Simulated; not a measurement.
**YbP (Fm-3m): magnetic orders compared**

Program: an electronic-structure code. Level of theory: DFT PBE+U (U_eff = 6 eV on Yb 4f), scalar-relativistic, plane waves, PAW. These are calculated values, not measurements.

### Step 1. The system as given

It takes space group Fm-3m (No. 225, cubic). The conventional cell has a = 5.717 Å, b = 5.717 Å, c = 5.717 Å, α = 90.00°, β = 90.00°, γ = 90.00°. Yb (site symmetry m-3m) is surrounded by 6 P at 2.86 Å. Around P (site symmetry m-3m) lie 6 Yb at 2.86 Å.

As a file:

```
CELL_PARAMETERS angstrom
0.00000 2.85842 2.85842
2.85842 0.00000 2.85842
2.85842 2.85842 0.00000
ATOMIC_POSITIONS crystal
Yb 0.50000 0.50000 0.50000
P 0.00000 0.00000 0.00000
```

An earlier run at PBE+U (U_eff = 6 eV on Yb 4f) left this cell at 23.355 Å³/atom and 0.00 GPa (10×10×10 mesh).

### Step 2. Coarse mesh, to find the state of the open shells

input.yaml reads:

```yaml
crystal:
  lattice:
    - [0.0, 2.8584162702, -2.8584162702]
    - [0.0, 2.8584162702, 2.8584162702]
    - [5.7168325404, 0.0, 0.0]
  atoms:
    - { symbol: Yb, position: [0.0, 1.0, 0.5], spin: 1.0 }
    - { symbol: P, position: [0.0, 0.0, 0.0] }
    - { symbol: Yb, position: [0.5, 1.5, 1.0], spin: 1.0 }
    - { symbol: P, position: [0.5, 0.5, 0.5] }
basis:
  ecutwfc: 420
  ecutrho_ratio: 4
kpoints:
  mp_grid: { grid: [4, 4, 3] }
hamiltonian:
  xc: pbe
  hubbard: { sites: [{ species: Yb, l: f, u_eff: 6.0 }] }
scf:
  occupations: { method: gaussian, width: 0.05 }
output:
  forces: true
  stress: true
  eigenvalues: true
  populations: true
  hubbard: { sites: [{ species: Yb, l: f }] }
magnetization:
  spin_polarized: true
```

The run is started by

```console
> dft run input.yaml --threads 2 --pin off --max-ram 5120MiB --backend cpu --events-out ev --progress --plain --runs-dir out
```

**Question.** How long does this run take on 2 threads of AMD EPYC 9R14 (Zen 4), shared host, and how much memory does it need?

About 35 s, with a peak of 0.5 GiB.
